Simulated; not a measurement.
# Cr3Cl: which structure is lowest, part 4 of 4

Aim: relax 2 candidate structures of Cr3Cl by the same steps and rank them by energy.

DFT PBE, scalar-relativistic, plane waves, PAW. Earlier steps stand in the parts before.

## (6) Relaxing cell and atoms (candidate B)

File input.yaml:

```yaml
crystal:
  lattice:
    - [-2.0180841056, 2.0180841056, 3.844318958]
    - [2.0180841056, -2.0180841056, 3.844318958]
    - [2.0180841056, 2.0180841056, -3.844318958]
  atoms:
    - { symbol: Cr, position: [0.5, 0.5, 0.0], spin: -3.52 }
    - { symbol: Cr, position: [0.25, 0.75, 0.5], spin: 3.64 }
    - { symbol: Cr, position: [0.75, 0.25, 0.5], spin: 3.64 }
    - { symbol: Cl, position: [0.0, 0.0, 0.0] }
basis:
  ecutwfc: 420
kpoints:
  mp_grid: { grid: [16, 16, 16] }
hamiltonian:
  xc: pbe
scf:
  occupations: { method: gaussian, width: 0.1 }
output:
  forces: true
  stress: true
  eigenvalues: true
  populations: true
magnetization:
  spin_polarized: true
relax:
  adjacent_minimum: "off"
  f_tol: 0.01
  max_steps: 80
  cell: { stress_tol: 0.05 }
```

Command:

```
dft run input.yaml --threads 1 --pin off --max-ram 2560MiB --backend cpu --events-out ev --progress --plain --runs-dir out
```

Standard output:

```text
Warning: RAYON_NUM_THREADS=1 ignored (pool sized by the plan → 1); use --threads N
Engine: dft, aarch64-unknown-linux-gnu
Pseudopotentials: kind: paw
Pseudopotential: Cr, paw, valence charge 14, recommended cutoff 420 eV (normal), Cr.paw
Pseudopotential: Cl, paw, valence charge 7, recommended cutoff 420 eV (normal), Cl.paw
Functional definition: PBE
  parameter kappa = 0.804
  parameter beta = 0.06672455060314922
  exchange = pbe_x(kappa = kappa, mu = beta*pi^2/3)
  correlation = pbe_c(beta = beta)
Crystal: 4 atoms, lattice volume = 62.626 Å³
Basis set: ecut = 420 eV, 1225 PW (Γ), exchange–correlation on 72×72×72 points (8 copies of the dense FFT grid, shifted against one another)
Bands: 36, of which v1, the nominal top of the filled ones, is band 25 counted from 1 (24 counted from 0)
Symmetry: 16 space group operations
Space group: I4/mmm (ITA 139), of the structure as read, at distance tolerance 4.0e-5 Å
Magnetic group: BNS 139.531 (UNI 1191), of the structure as read, at distance tolerance 4.0e-5 Å
k-points: 349 of 4096
Non-local potential: Cr, projectors of the file, l = 0: 3, l = 1: 2, l = 2: 3, l = 3: 1
Non-local potential: Cl, projectors of the file, l = 0: 2, l = 1: 2, l = 2: 2
PAW form: soft (Blöchl's): semilocal exchange-correlation on the pseudo side does not see the compensation charge
PAW one-centre angular grid: Cr, 590 points (default); XC on 64 Gauss nodes
PAW one-centre angular grid: Cl, 110 points (default); XC on 64 Gauss nodes
Initial density: superposition of atomic densities (chi_scale 0.1, normalization cell, long waves kept (reshape's long-wave potential 0.00 eV rms))
Starting moments: Σ|m| = 10.8 μB on 3 of 4 sites
Initial wavefunctions: pseudopotential atomic-orbital guess
Functional: x = pbe(κ = 0.804, μ = 0.2195149727645171), c = pbe(β = 0.06672455060314922)
SCF iter   1: F=—  HF=-11212.521616 eV  |F-HF|=—  |Δ(HF+E_count)|=         —  Δρ=4.85e-2 (↑4.85e-2 ↓4.78e-2)  dr2=1.19e1  dr2_m=5.11e-2  M=3.532 μB ∫|m|=9.975 μB  β_m=0.30  ethr=3.10e-3  ⟨swp⟩=4.7  Hψ=81318  notcnv=0
Mixer restart at iter 1: flushing history
preconditioner: auto → Kerker (q_TF=auto, 2.619 Å⁻¹)  [metal: Δε(μ)=0.000 eV  Ē_g=6.499 eV  σ=0.100 eV  W_gap=0.00  n_scr=14 (ndim 8)  ℏωp=23.5 eV  f_vac=0.000  D(μ)=3.60/eV (n_scr^D=34)]
spin=Collinear: Kerker preconditioning applied to the charge; magnetization (m = ρ↑ − ρ↓) channel mixes plain (no charge-response kernel on spin).
SCF iter   2: F=—  HF=-11210.740231 eV  |F-HF|=—  |Δ(HF+E_count)|=    1.78e0  Δρ=3.21e-2 (↑3.14e-2 ↓3.21e-2)  dr2=5.23e0  dr2_m=3.47e-2  M=3.571 μB ∫|m|=10.071 μB  β_m=0.58  ethr=3.10e-3  ⟨swp⟩=2.0  Hψ=45119  notcnv=0  defer=1928
SCF iter   3: F=—  HF=-11209.407974 eV  |F-HF|=—  |Δ(HF+E_count)|=    1.33e0  Δρ=1.05e-2 (↑1.05e-2 ↓9.97e-3)  dr2=2.26e-1  dr2_m=2.59e-2  M=3.655 μB ∫|m|=10.343 μB  β_m=0.79  ethr=3.10e-3  ⟨swp⟩=2.0  Hψ=41759  notcnv=0  defer=1947
SCF iter   4: F=—  HF=-11209.389600 eV  |F-HF|=—  |Δ(HF+E_count)|=         —  Δρ=5.80e-3 (↑5.80e-3 ↓4.48e-3)  dr2=4.82e-2  dr2_m=9.94e-4  M=3.676 μB ∫|m|=10.479 μB  β_m=0.79  ethr=4.61e-4  ⟨swp⟩=2.2  Hψ=43362  notcnv=0  defer=2194
Mixer restart at iter 4: flushing history
SCF iter   5: F=—  HF=-11209.394418 eV  |F-HF|=—  |Δ(HF+E_count)|=   4.82e-3  Δρ=1.03e-2 (↑1.03e-2 ↓5.95e-3)  dr2=4.02e-2  dr2_m=2.94e-2  M=3.771 μB ∫|m|=10.722 μB  β_m=0.58  ethr=9.83e-5  ⟨swp⟩=2.1  Hψ=46428  notcnv=0  defer=2193
SCF iter   6: F=—  HF=-11209.380431 eV  |F-HF|=—  |Δ(HF+E_count)|=   1.40e-2  Δρ=2.77e-3 (↑2.77e-3 ↓2.24e-3)  dr2=3.69e-3  dr2_m=3.00e-3  M=3.732 μB ∫|m|=10.631 μB  β_m=0.81  ethr=8.21e-5  ⟨swp⟩=2.3  Hψ=41235  notcnv=0  defer=2192
SCF iter   7: F=—  HF=-11209.379328 eV  |F-HF|=—  |Δ(HF+E_count)|=   1.10e-3  Δρ=6.52e-4 (↑6.52e-4 ↓5.12e-4)  dr2=3.16e-4  dr2_m=1.26e-4  M=3.725 μB ∫|m|=10.619 μB  β_m=0.91  ethr=7.53e-6  ⟨swp⟩=2.1  Hψ=33491  notcnv=0  defer=2194
SCF iter   8: F=—  HF=-11209.379317 eV  |F-HF|=—  |Δ(HF+E_count)|=   1.16e-5  Δρ=3.97e-4 (↑3.97e-4 ↓2.29e-4)  dr2=1.63e-4  dr2_m=2.28e-5  M=3.722 μB ∫|m|=10.620 μB  β_m=0.80  ethr=6.46e-7  ⟨swp⟩=2.2  Hψ=36669  notcnv=0  defer=2178
SCF iter   9: F=—  HF=-11209.379293 eV  |F-HF|=—  |Δ(HF+E_count)|=   2.41e-5  Δρ=1.51e-4 (↑7.00e-5 ↓1.51e-4)  dr2=1.50e-5  dr2_m=3.72e-6  M=3.727 μB ∫|m|=10.622 μB  β_m=0.70  ethr=3.33e-7  ⟨swp⟩=2.1  Hψ=37951  notcnv=0  defer=2175
SCF iter  10: F=—  HF=-11209.379293 eV  |F-HF|=—  |Δ(HF+E_count)|=   1.29e-7  Δρ=6.61e-5 (↑6.61e-5 ↓3.09e-5)  dr2=2.67e-6  dr2_m=8.65e-7  M=3.727 μB ∫|m|=10.623 μB  β_m=0.85  ethr=3.07e-8  ⟨swp⟩=2.0  Hψ=34674  notcnv=0  defer=2175
SCF iter  11: F=—  HF=-11209.379293 eV  |F-HF|=—  |Δ(HF+E_count)|=   7.99e-7  Δρ=2.35e-5 (↑2.35e-5 ↓9.97e-6)  dr2=5.77e-7  dr2_m=8.16e-8  M=3.726 μB ∫|m|=10.623 μB  β_m=0.92  ethr=5.46e-9  ⟨swp⟩=2.1  Hψ=31520  notcnv=0  defer=2175
SCF iter  12: F=—  HF=-11209.379293 eV  |F-HF|=—  |Δ(HF+E_count)|=   1.57e-8  Δρ=3.87e-6 (↑1.37e-6 ↓3.87e-6)  dr2=1.35e-8  dr2_m=1.58e-9  M=3.726 μB ∫|m|=10.623 μB  β_m=0.96  ethr=1.18e-9  ⟨swp⟩=2.1  Hψ=30599  notcnv=0  defer=2175
SCF iter  13: F=-11209.379293 eV  HF=-11209.379293 eV  |F-HF|=2.75e-8  |Δ(HF+E_count)|=   5.31e-9  Δρ=3.41e-6 (↑2.92e-6 ↓3.41e-6)  dr2=2.88e-8  dr2_m=9.66e-10  M=3.726 μB ∫|m|=10.623 μB  ethr=2.75e-11  ⟨swp⟩=6.6  Hψ=87009  notcnv=0
SCF 1 converged in 13 iterations: F = -11209.379293 eV  dr2 = 2.88e-8
relax step   1: F+E_penalty+E_count = -11209.37929345 eV  Δ(F+E_penalty+E_count) = +0.000e0 eV  max|allowed force component| = 3.469e-17 eV/Å  Δτ_max = 0.0000 Å  P = +0.092 GPa  Ω = 62.626 Å³  (13 SCF iters, dr2 threshold 1.00e-7 eV, accepted)
[... 17 lines left out ...]
relax step   2: F+E_penalty+E_count = -11209.37944528 eV  Δ(F+E_penalty+E_count) = -1.518e-4 eV  max|allowed force component| = 1.214e-17 eV/Å  Δτ_max = 0.0000 Å  P = +0.054 GPa  Ω = 62.692 Å³  energy of the carried Pulay correction = -1.505e-5 eV  (8 SCF iters, dr2 threshold 1.65e-7 eV, accepted)
[... 13 lines left out ...]
relax step   3: F+E_penalty+E_count = -11209.37953914 eV  Δ(F+E_penalty+E_count) = -9.386e-5 eV  max|allowed force component| = 4.857e-17 eV/Å  Δτ_max = 0.0000 Å  P = +0.014 GPa  Ω = 62.780 Å³  energy of the carried Pulay correction = -3.601e-5 eV  (8 SCF iters, dr2 threshold 6.64e-8 eV, accepted)
[... 12 lines left out ...]
relax step   4: F+E_penalty+E_count = -11209.37958152 eV  Δ(F+E_penalty+E_count) = -4.237e-5 eV  max|allowed force component| = 2.602e-17 eV/Å  Δτ_max = 0.0000 Å  P = +0.015 GPa  Ω = 62.780 Å³  stress off target by 1.92e-2 GPa  SCF on the basis re-selected at this cell (its energy is not comparable with the rows above)  (7 SCF iters)
basis re-selected at this cell: Δ(F+E_penalty+E_count) = -4.237e-5 eV, ΔP = +0.002 GPa vs the last step (what re-selecting the basis moved, of the pressure what is left beyond the Pulay correction that the steps carried, after the strain that the cell walked since its last selection, with what the two solves' SCF thresholds leave and, on support functions, any second-order correction that the steps lacked; it is no measure of the basis error at this ecutwfc). This SCF's stress stands 1.92e-2 GPa from its target on what of the cell is left free (relax.cell.stress_tol is 5.00e-2 GPa) and its largest allowed force component is 2.60e-17 eV/Å (relax.f_tol is 1.00e-2 eV/Å): within both
SCF converged after 7 iterations
Magnetization: 3.7338 μB (26.3669 up, 22.6331 down)
Absolute magnetization: 10.6608 μB (∫|ρ↑−ρ↓|, with the PAW one-centre terms)
Spin contamination: 3.0779 ħ² per cell (⟨S²⟩ above its minimum at these occupations)
Per-site moments (μB) at R_I (Å): [(-3.198807978438923, 1.1518240990007498), (3.3279153322857487, 1.1518240990007496), (3.3279153322857487, 1.1518240990007496), (0.028267979435126066, 1.1518240990007496)]
Free energy (F): -11209.379582 eV
Harris-Foulkes:  -11209.379582 eV  (|F-HF|=1.46e-11)
Internal energy: -11209.362938 eV  (E = F + TS)
E sigma→0 (E₀):  -11209.371260 eV
Entropy (-TS):   -0.016643 eV (-4.161 meV/atom)
Fermi energy:    13.203394 eV
--- Per-component energies (eV) ---
  E_band       = -636.437342
  E_kinetic    = 1187.933155
  E_local      = -4803.322251  (includes V_loc(G=0)·N_el)
  E_nonlocal   = 283.243373
  E_hartree    = 2040.394186
  E_xc         = -521.015339
  E_vxc        = -649.476507  (∫ρ·V_xc dr)
  E_paw        = -4257.895319  (= ΣΔE_a)
  E_vpaw       = -735.604717  (= ΣTr[D̂ρ^β])
  E_aug_tail   = 0.001224  (compensation charges beyond the density's cutoff)
  E_ewald      = -5138.701967
  E_smearing   = -0.016643  (= −TS)
  E_closure    = -0.000000  (closes the sum)
  Σ components = -11209.379582   (vs F -11209.379582, Δ=0.00e0)
--- Forces (eV/Å), atoms counted from 1 ---
  atom   1  Cr    -0.00000000     0.00000000     0.00000000
  atom   2  Cr     0.00000000     0.00000000    -0.00000000
  atom   3  Cr    -0.00000000     0.00000000     0.00000000
  atom   4  Cl     0.00000000     0.00000000     0.00000000
  max |Σ_I F_I| component: 4.86e-17 eV/Å
--- Stress (GPa, compression-positive) ---
        0.019219      -0.000000       0.000000
       -0.000000       0.019219      -0.000000
        0.000000      -0.000000       0.007061
  P = ⅓ Tr σ = 0.0152 GPa (0.152 kbar)
--- Band table (eV; the first three rows and the last of 698) ---
  k-point 0 ↑: bands = ["-59.2314", "-59.1995", "-56.0467", "-30.6827", "-30.6827", "-30.5995", "-30.5674", "-30.5415", "-30.5415", "-27.5431", "-27.4157", "-27.4157", "-4.6628", "6.6832", "6.9414", "6.9414", "8.6241", "10.5347", "10.7645", "11.2598", "12.4816", "12.4816", "12.6715", "12.6715", "12.8268", "12.9239", "13.3253", "13.8046", "13.8046", "13.9574", "15.1098", "15.4717", "18.7821", "18.7821", "18.9577", "19.7299"]
[... 3 lines left out ...]
--- Relaxed structure (3 steps of the walk, 3 accepted, 1 SCFs on fresh bases) ---
  F+E_penalty+E_count = -11209.37958152 eV   max|allowed force component| = 2.602e-17 eV/Å   (the final SCF, on the basis selected at the relaxed cell)
  cell:  # Å, volume = 62.7805 Å³
    - [-2.014691971755071, 2.014691971755071, 3.866761060043193]
    - [2.014691971755071, -2.014691971755071, 3.866761060043193]
    - [2.014691971755071, 2.014691971755071, -3.866761060043193]
  atoms:
    - { symbol: Cr, position: [0.5000000000000001, 0.5000000000000001, -1.4753626625257058e-34] }
    - { symbol: Cr, position: [0.25000000000000006, 0.75, 0.49999999999999994] }
    - { symbol: Cr, position: [0.75, 0.25000000000000006, 0.49999999999999994] }
    - { symbol: Cl, position: [2.1631328355541125e-35, -1.5367195996716913e-34, -1.2460419802629644e-34] }
--- Löwdin populations: 4 sites ---
  site symbol       q [e]    m [muB]
     0     Cr     13.8044    -3.6658
     1     Cr     13.8119     3.6926
     2     Cr     13.8119     3.6926
     3     Cl      7.1730     0.0373
  spilling = 0.008139 (of n_electrons = 49.000000)
```

Wall time 6.8 min (1 thread of Arm Neoverse V2, shared host); peak memory 1.2 GiB.

The steps of the relaxation:

```
step  energy from step 1 (eV/cell)  largest force component (eV/Å)  pressure (GPa)  volume (Å³)
   1                        0.0000                          0.0000            0.09        62.63
   2                       -0.0002                          0.0000            0.05        62.69
   3                       -0.0002                          0.0000            0.01        62.78
   4                       -0.0003                          0.0000            0.02        62.78
```

Step 1 is the start. Step 4 repeats the geometry before it on a plane-wave basis chosen anew for that cell, so its energy need not be comparable with the rows above.

Lengths and angles in the start's conventional setting:

|  | before | after | change |
| --- | --- | --- | --- |
| a (Å) | 4.036 | 4.029 | -0.2 % |
| b (Å) | 4.036 | 4.029 | -0.2 % |
| c (Å) | 7.689 | 7.734 | +0.6 % |
| volume (Å³/atom) | 15.66 | 15.70 | +0.2 % |
| shortest distance (Å) | 2.787 | 2.792 | +0.2 % |
| space group (0.01 Å) | I4/mmm | I4/mmm | same |

The run keeps the 16 symmetry operations of the start, so it could not have lowered the symmetry.

Site by site:

```csv
atom,moment in the atom's sphere (μB),Löwdin electrons
Cr1,-3.20,13.80
Cr2,3.33,13.81
Cr3,3.33,13.81
Cl4,0.03,7.17
```

The Löwdin counts miss 0.40 of the 49 electrons, which the atomic orbitals do not span, so they are no charges.

## (7) Results

What follows sums up all 4 parts. 

Formation energies count from the elements, computed with the same settings in runs not shown here.

| quantity | value |
| --- | --- |
| cell (conventional) | a = 4.029 Å, b = 4.029 Å, c = 7.734 Å, α = 90.00°, β = 90.00°, γ = 90.00° |
| space group | I4/mmm (No. 139) |
| volume | 15.70 Å³/atom |
| gap on the mesh | none (metal) |
| formation energy from the elements | +0.830 eV/atom |
| largest moment | 3.33 μB |

**Reading.** The space group stayed I4/mmm, and from the first guess the volume went from 15.33 to 15.70 Å³/atom. The formation energy of +0.83 eV/atom is positive, so the elements lie lower than this structure; another structure of the compound can lie lower. Candidate A gave no relaxed structure.
